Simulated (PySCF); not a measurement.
**BeCd: the SCF solver's settings**

Do solver options change the result for BeCd, or only the number of cycles?

The runs use PySCF 2.14.0; method and basis as typed in the scripts.

2 further runs of the same task are left out: 1 for a known fault of the program, 1 that didn't finish.

**1. The system as given**

BeCd: 2 atoms, charge 0, spin multiplicity 1.

No contacts short enough for the rule that draws bonds.

**2. The run that the others are compared with**

input.py

```python
from pyscf import gto, scf, mp

mol = gto.M(
    atom='Be 0 0 0; Cd 0 0 2.478',
    basis='def2-svp',
    ecp={'Cd': 'def2-svp'},
    charge=0,
    spin=0,
    symmetry=True,
    verbose=4,
)
mf = scf.UHF(mol)
mf.kernel()
mp.MP2(mf).kernel()
mf.dip_moment()
print('orbital energies (hartree):', [e[max(0, n-3):n+3].round(4) for e, n in zip(mf.mo_energy, mol.nelec)])
```

Command:

```console
> OMP_NUM_THREADS=1 python input.py
```

The log of this run is left out.

It gives: E(SCF) = -181.374567 Eh, 14 cycles, E(MP2) − E(SCF) = -0.40047 Eh, μ = 0.52 D (of the SCF density).

The bond length is a typed value, not an optimised one.

**3. Second-order solver on**

Variant 1 changes second-order solver: off → on.

Edit input.py of step 2 so:

```diff
@@ -12,2 +12,3 @@
 mf = scf.UHF(mol)
+mf = mf.newton()
 mf.kernel()
```

Command:

```console
> OMP_NUM_THREADS=1 python input.py
```

What it wrote:

```text
PySCF version 2.14.0

[INPUT] verbose = 4
[INPUT] num. atoms = 2
[INPUT] num. electrons = 24
[INPUT] charge = 0
[INPUT] spin (= nelec alpha-beta = 2S) = 0
[INPUT] symmetry True subgroup None
[INPUT] Mole.unit = angstrom
[INPUT] Symbol           X                Y                Z      unit          X                Y                Z       unit  Magmom
[INPUT]  1 Be     0.000000000000   0.000000000000   0.000000000000 AA    0.000000000000   0.000000000000   0.000000000000 Bohr   0.0
[INPUT]  2 Cd     0.000000000000   0.000000000000   2.478000000000 AA    0.000000000000   0.000000000000   4.682741336672 Bohr   0.0

nuclear repulsion = 17.0840100377724
point group symmetry = Coov
symmetry origin: [0.         0.         4.32253046]
symmetry axis x: [1. 0. 0.]
symmetry axis y: [0. 1. 0.]
symmetry axis z: [0. 0. 1.]
num. orbitals of irrep A1 = 16
num. orbitals of irrep E1x = 8
num. orbitals of irrep E1y = 8
num. orbitals of irrep E2x = 3
num. orbitals of irrep E2y = 3
num. orbitals of irrep E3x = 1
num. orbitals of irrep E3y = 1
number of shells = 16
number of NR pGTOs = 76
number of NR cGTOs = 40
basis = def2-svp
ecp = {'Cd': 'def2-svp'}
Freeze 0 electrons in irreps []
    24 free electrons in irreps A1 E1x E1y E2x E2y E3x E3y

******** <class 'pyscf.soscf.newton_ah.SecondOrderSymAdaptedUHF'> ********
method = SecondOrderSymAdaptedUHF
initial guess = minao
damping factor = 0
level_shift factor = 0
DIIS = <class 'pyscf.scf.diis.CDIIS'>
diis_start_cycle = 1
diis_space = 8
diis_damp = 0
SCF conv_tol = 1e-09
SCF conv_tol_grad = None
SCF max_cycles = 50
direct_scf = True
direct_scf_tol = 1e-13
number electrons alpha = 12  beta = 12
******** <class 'pyscf.scf.uhf_symm.SymAdaptedUHF'> Newton solver flags ********
SCF tol = 1e-09
conv_tol_grad = None
max. SCF cycles = 50
direct_scf = True
direct_scf_tol = 1e-13
max_cycle_inner = 12
max_stepsize = 0.05
ah_start_tol = 1e+09
ah_level_shift = 0
ah_conv_tol = 1e-12
ah_lindep = 1e-14
ah_start_cycle = 1
ah_max_cycle = 40
ah_grad_trust_region = 2.5
kf_interval = 4
kf_trust_region = 5
canonicalization = True
Set conv_tol_grad to 3.16228e-05
Initial guess E= -180.851456256203  |g|= 1.01593
macro= 0  E= -181.361453975188  delta_E= -0.509998  |g|= 0.412615  3 KF 16 JK
macro= 1  E= -181.374567390031  delta_E= -0.0131134  |g|= 5.16212e-05  4 KF 16 JK
macro= 2  E= -181.374567389843  delta_E= 1.88123e-10  |g|= 1.2568e-05  1 KF 6 JK
Canonicalize SCF orbitals
macro X = 3  E=-181.374567389843  |g|= 1.2568e-05  total 9 KF 42 JK
converged SCF energy = -181.374567389843  <S^2> = 1.9001867e-10  2S+1 = 1

******** <class 'pyscf.mp.ump2.UMP2'> ********
nocc = (np.int64(12), np.int64(12)), nmo = (40, 40)
E(UMP2) = -181.775033787099  E_corr = -0.400466397256659
E(SCS-UMP2) = -181.737869556494  E_corr = -0.363302166651575
E_corr(same-spin) = -0.135297126988173
E_corr(oppo-spin) = -0.265169270268487
Dipole moment(X, Y, Z, Debye):  0.00000,  0.00000,  0.52138
orbital energies (hartree): [array([-0.7391, -0.3855, -0.2263,  0.0219,  0.0219,  0.0261]), array([-0.7391, -0.3855, -0.2263,  0.0219,  0.0219,  0.0261])]
```

It took 1.7 s on 1 thread of Arm Neoverse N1, shared host.

This run: E(SCF) = -181.374567 Eh (no change), 3 macro-iterations, E(MP2) − E(SCF) = -0.40047 Eh, μ = 0.52 D (of the SCF density).

**4. DIIS space 12**

Variant 2 changes DIIS space: default → 12.

Edit input.py of step 2 so:

```diff
@@ -12,2 +12,3 @@
 mf = scf.UHF(mol)
+mf.diis_space = 12
 mf.kernel()
```

Command:

```console
> OMP_NUM_THREADS=1 python input.py
```

What it wrote, shortened:

```text
[lines on the frontier levels of each cycle are left out]
[... 32 set-up lines left out, the same as in an earlier log ...]
******** <class 'pyscf.scf.uhf_symm.SymAdaptedUHF'> ********
method = SymAdaptedUHF
[... 5 set-up lines left out, the same as in an earlier log ...]
diis_space = 12
[... 9 set-up lines left out, the same as in an earlier log ...]
Set gradient conv threshold to 3.16228e-05
init E= -166.918471187232
cycle= 1 E= -180.851456256203  delta_E= -13.9  |g|= 1.02  |ddm|= 2.33
cycle= 2 E= -181.16655469275  delta_E= -0.315  |g|= 0.725  |ddm|= 2.64
cycle= 3 E= -181.372595323392  delta_E= -0.206  |g|= 0.0389  |ddm|= 0.755
cycle= 4 E= -181.374389201191  delta_E= -0.00179  |g|= 0.015  |ddm|= 0.25
cycle= 5 E= -181.374538628465  delta_E= -0.000149  |g|= 0.00384  |ddm|= 0.0654
cycle= 6 E= -181.37456677342  delta_E= -2.81e-05  |g|= 0.0008  |ddm|= 0.0464
cycle= 7 E= -181.374568525099  delta_E= -1.75e-06  |g|= 0.000303  |ddm|= 0.00793
cycle= 8 E= -181.374569245066  delta_E= -7.2e-07  |g|= 0.000324  |ddm|= 0.00227
cycle= 9 E= -181.374567868201  delta_E= 1.38e-06  |g|= 0.000179  |ddm|= 0.00417
cycle= 10 E= -181.374567382281  delta_E= 4.86e-07  |g|= 4.39e-05  |ddm|= 0.00403
cycle= 11 E= -181.374567385973  delta_E= -3.69e-09  |g|= 2.33e-05  |ddm|= 0.000467
cycle= 12 E= -181.374567389404  delta_E= -3.43e-09  |g|= 8.34e-06  |ddm|= 0.00035
cycle= 13 E= -181.374567389864  delta_E= -4.6e-10  |g|= 2.21e-06  |ddm|= 0.000152
Extra cycle  E= -181.374567389871  delta_E= -7.39e-12  |g|= 9.93e-07  |ddm|= 9.15e-06
converged SCF energy = -181.374567389871  <S^2> = 6.5123018e-11  2S+1 = 1

******** <class 'pyscf.mp.ump2.UMP2'> ********
nocc = (np.int64(12), np.int64(12)), nmo = (40, 40)
E(UMP2) = -181.775033915122  E_corr = -0.400466525250413
E(SCS-UMP2) = -181.737869679425  E_corr = -0.363302289553484
E_corr(same-spin) = -0.135297162400398
E_corr(oppo-spin) = -0.265169362850015
Dipole moment(X, Y, Z, Debye):  0.00000,  0.00000,  0.52145
orbital energies (hartree): [array([-0.7391, -0.3855, -0.2263,  0.0219,  0.0219,  0.0261]), array([-0.7391, -0.3855, -0.2263,  0.0219,  0.0219,  0.0261])]
```

Wall time 1.7 s (1 thread of Arm Neoverse N1, shared host).

This run: E(SCF) = -181.374567 Eh (no change), 13 cycles, E(MP2) − E(SCF) = -0.40047 Eh, μ = 0.52 D (of the SCF density).

**5. Level shift 0.1 hartree**

Variant 3 changes level shift: none → 0.1 hartree.

Edit input.py of step 2 so:

```diff
@@ -12,2 +12,3 @@
 mf = scf.UHF(mol)
+mf.level_shift = 0.1
 mf.kernel()
```

Command:

```console
> OMP_NUM_THREADS=1 python input.py
```

What it wrote, shortened:

```text
[lines on the frontier levels of each cycle are left out]
[... 36 set-up lines left out, the same as in an earlier log ...]
level_shift factor = 0.1
[... 13 set-up lines left out, the same as in an earlier log ...]
init E= -166.918471187232
cycle= 1 E= -180.94354069979  delta_E=  -14  |g|= 0.973  |ddm|= 2.16
cycle= 2 E= -181.293783239029  delta_E= -0.35  |g|= 0.476  |ddm|=  2.2
cycle= 3 E= -181.372590474939  delta_E= -0.0788  |g|= 0.0346  |ddm|= 0.408
cycle= 4 E= -181.374182819679  delta_E= -0.00159  |g|= 0.0115  |ddm|= 0.165
cycle= 5 E= -181.374508748139  delta_E= -0.000326  |g|= 0.00402  |ddm|= 0.0967
cycle= 6 E= -181.374555482358  delta_E= -4.67e-05  |g|= 0.00165  |ddm|= 0.0295
cycle= 7 E= -181.374566719455  delta_E= -1.12e-05  |g|= 0.000665  |ddm|= 0.0131
cycle= 8 E= -181.374569228916  delta_E= -2.51e-06  |g|= 0.000403  |ddm|= 0.00564
cycle= 9 E= -181.374570320497  delta_E= -1.09e-06  |g|= 0.000406  |ddm|= 0.00254
cycle= 10 E= -181.374569186623  delta_E= 1.13e-06  |g|= 0.000332  |ddm|= 0.00235
cycle= 11 E= -181.374567726539  delta_E= 1.46e-06  |g|= 0.000212  |ddm|= 0.00455
cycle= 12 E= -181.374567453172  delta_E= 2.73e-07  |g|= 0.000137  |ddm|= 0.00199
cycle= 13 E= -181.374567392195  delta_E= 6.1e-08  |g|= 5.18e-05  |ddm|= 0.00145
cycle= 14 E= -181.374567389394  delta_E= 2.8e-09  |g|= 1.77e-05  |ddm|= 0.000471
cycle= 15 E= -181.374567389579  delta_E= -1.85e-10  |g|= 7.69e-06  |ddm|= 0.000154
Extra cycle  E= -181.374567389759  delta_E= -1.8e-10  |g|= 4.94e-06  |ddm|= 6.26e-05
converged SCF energy = -181.374567389759  <S^2> = 4.2012154e-09  2S+1 = 1

******** <class 'pyscf.mp.ump2.UMP2'> ********
nocc = (np.int64(12), np.int64(12)), nmo = (40, 40)
E(UMP2) = -181.775033928276  E_corr = -0.40046653851651
E(SCS-UMP2) = -181.737869689936  E_corr = -0.363302300177047
E_corr(same-spin) = -0.135297168510883
E_corr(oppo-spin) = -0.265169370005628
Dipole moment(X, Y, Z, Debye):  0.00000,  0.00000,  0.52140
orbital energies (hartree): [array([-0.7391, -0.3855, -0.2263,  0.0219,  0.0219,  0.0261]), array([-0.7391, -0.3855, -0.2263,  0.0219,  0.0219,  0.0261])]
```

Wall time 1.7 s (1 thread of Arm Neoverse N1, shared host).

This run: E(SCF) = -181.374567 Eh (no change), 15 cycles, E(MP2) − E(SCF) = -0.40047 Eh, μ = 0.52 D (of the SCF density).

**6. Convergence threshold 1e-13 hartree**

Variant 4 changes convergence threshold: default → 1e-13 hartree.

Edit input.py of step 2 so:

```diff
@@ -12,2 +12,3 @@
 mf = scf.UHF(mol)
+mf.conv_tol = 1e-13
 mf.kernel()
```

Command:

```console
> OMP_NUM_THREADS=1 python input.py
```

What it wrote, shortened:

```text
[lines on the frontier levels of each cycle are left out]
[... 41 set-up lines left out, the same as in an earlier log ...]
SCF conv_tol = 1e-13
[... 7 set-up lines left out, the same as in an earlier log ...]
Set gradient conv threshold to 3.16228e-07
init E= -166.918471187232
cycle= 1 E= -180.851456256203  delta_E= -13.9  |g|= 1.02  |ddm|= 2.33
cycle= 2 E= -181.16655469275  delta_E= -0.315  |g|= 0.725  |ddm|= 2.64
cycle= 3 E= -181.372595323392  delta_E= -0.206  |g|= 0.0389  |ddm|= 0.755
cycle= 4 E= -181.374389201191  delta_E= -0.00179  |g|= 0.015  |ddm|= 0.25
cycle= 5 E= -181.374538628465  delta_E= -0.000149  |g|= 0.00384  |ddm|= 0.0654
cycle= 6 E= -181.37456677342  delta_E= -2.81e-05  |g|= 0.0008  |ddm|= 0.0464
cycle= 7 E= -181.374568525099  delta_E= -1.75e-06  |g|= 0.000303  |ddm|= 0.00793
cycle= 8 E= -181.374569245066  delta_E= -7.2e-07  |g|= 0.000324  |ddm|= 0.00227
cycle= 9 E= -181.374567868201  delta_E= 1.38e-06  |g|= 0.000179  |ddm|= 0.00417
cycle= 10 E= -181.374567382861  delta_E= 4.85e-07  |g|= 4.62e-05  |ddm|= 0.00396
cycle= 11 E= -181.374567385661  delta_E= -2.8e-09  |g|= 2.41e-05  |ddm|= 0.000528
cycle= 12 E= -181.374567388718  delta_E= -3.06e-09  |g|= 1.28e-05  |ddm|= 0.000266
cycle= 13 E= -181.374567389755  delta_E= -1.04e-09  |g|= 4.57e-06  |ddm|= 0.000195
cycle= 14 E= -181.374567389874  delta_E= -1.18e-10  |g|= 7.99e-07  |ddm|= 7.7e-05
cycle= 15 E= -181.374567389876  delta_E= -2.07e-12  |g|= 1.8e-07  |ddm|= 8.89e-06
cycle= 16 E= -181.374567389876  delta_E= -2.27e-13  |g|= 4.73e-08  |ddm|= 1.02e-06
cycle= 17 E= -181.374567389876  delta_E= 8.53e-14  |g|= 2.68e-08  |ddm|= 1.73e-07
Extra cycle  E= -181.374567389876  delta_E= -5.68e-14  |g|= 1.3e-08  |ddm|= 1.26e-07
converged SCF energy = -181.374567389876  <S^2> = -1.0658141e-14  2S+1 = 1

******** <class 'pyscf.mp.ump2.UMP2'> ********
nocc = (np.int64(12), np.int64(12)), nmo = (40, 40)
E(UMP2) = -181.775033877288  E_corr = -0.40046648741253
E(SCS-UMP2) = -181.737869643483  E_corr = -0.363302253606794
E_corr(same-spin) = -0.135297151486433
E_corr(oppo-spin) = -0.265169335926097
Dipole moment(X, Y, Z, Debye):  0.00000,  0.00000,  0.52142
orbital energies (hartree): [array([-0.7391, -0.3855, -0.2263,  0.0219,  0.0219,  0.0261]), array([-0.7391, -0.3855, -0.2263,  0.0219,  0.0219,  0.0261])]
```

Run time: 1.7 s. Hardware: 1 thread of Arm Neoverse N1, shared host.

Result: E(SCF) = -181.374567 Eh (no change), 17 cycles, E(MP2) − E(SCF) = -0.40047 Eh, μ = 0.52 D (of the SCF density).

**7. Side by side**

| run | E(SCF) (hartree) | from base (eV) | cycles | gap (eV) | SCF dipole (D) | after the SCF |
| --- | --- | --- | --- | --- | --- | --- |
| base | -181.374567 | 0 | 14 | 6.75 | 0.52 | MP2 correlation -10.897 eV |
| second-order solver on | -181.374567 | 0.0000 | 3 macro | 6.75 | 0.52 | MP2 correlation -10.897 eV |
| DIIS space 12 | -181.374567 | 0.0000 | 13 | 6.75 | 0.52 | MP2 correlation -10.897 eV |
| level shift 0.1 hartree | -181.374567 | 0.0000 | 15 | 6.75 | 0.52 | MP2 correlation -10.897 eV |
| convergence threshold 1e-13 hartree | -181.374567 | 0.0000 | 17 | 6.75 | 0.52 | MP2 correlation -10.897 eV |

Wall time on 1 thread of Arm Neoverse N1, shared host, start-up included: base 1.8 s; second-order solver on 1.7 s; DIIS space 12 1.7 s; level shift 0.1 hartree 1.7 s; convergence threshold 1e-13 hartree 1.7 s.

Distance from each run's final energy (log10 hartree) by cycle:

| run | cycle 1 | cycle 2 | cycle 3 | cycle 5 | cycle 8 | cycle 12 |
| --- | --- | --- | --- | --- | --- | --- |
| base | -0.3 | -0.7 | -2.7 | -4.5 | -5.7 | -8.9 |
| second-order solver on | -1.9 | -9.7 | < -11 | done | done | done |
| DIIS space 12 | -0.3 | -0.7 | -2.7 | -4.5 | -5.7 | -9.3 |
| level shift 0.1 hartree | -0.4 | -1.1 | -2.7 | -4.2 | -5.7 | -7.2 |
| convergence threshold 1e-13 hartree | -0.3 | -0.7 | -2.7 | -4.5 | -5.7 | -8.9 |

In words: No change of the SCF energy comes from second-order solver on or DIIS space 12 or level shift 0.1 hartree or convergence threshold 1e-13 hartree. With DIIS space 12, level shift 0.1 hartree the path hardly changes: 13 to 15 cycles against 14.
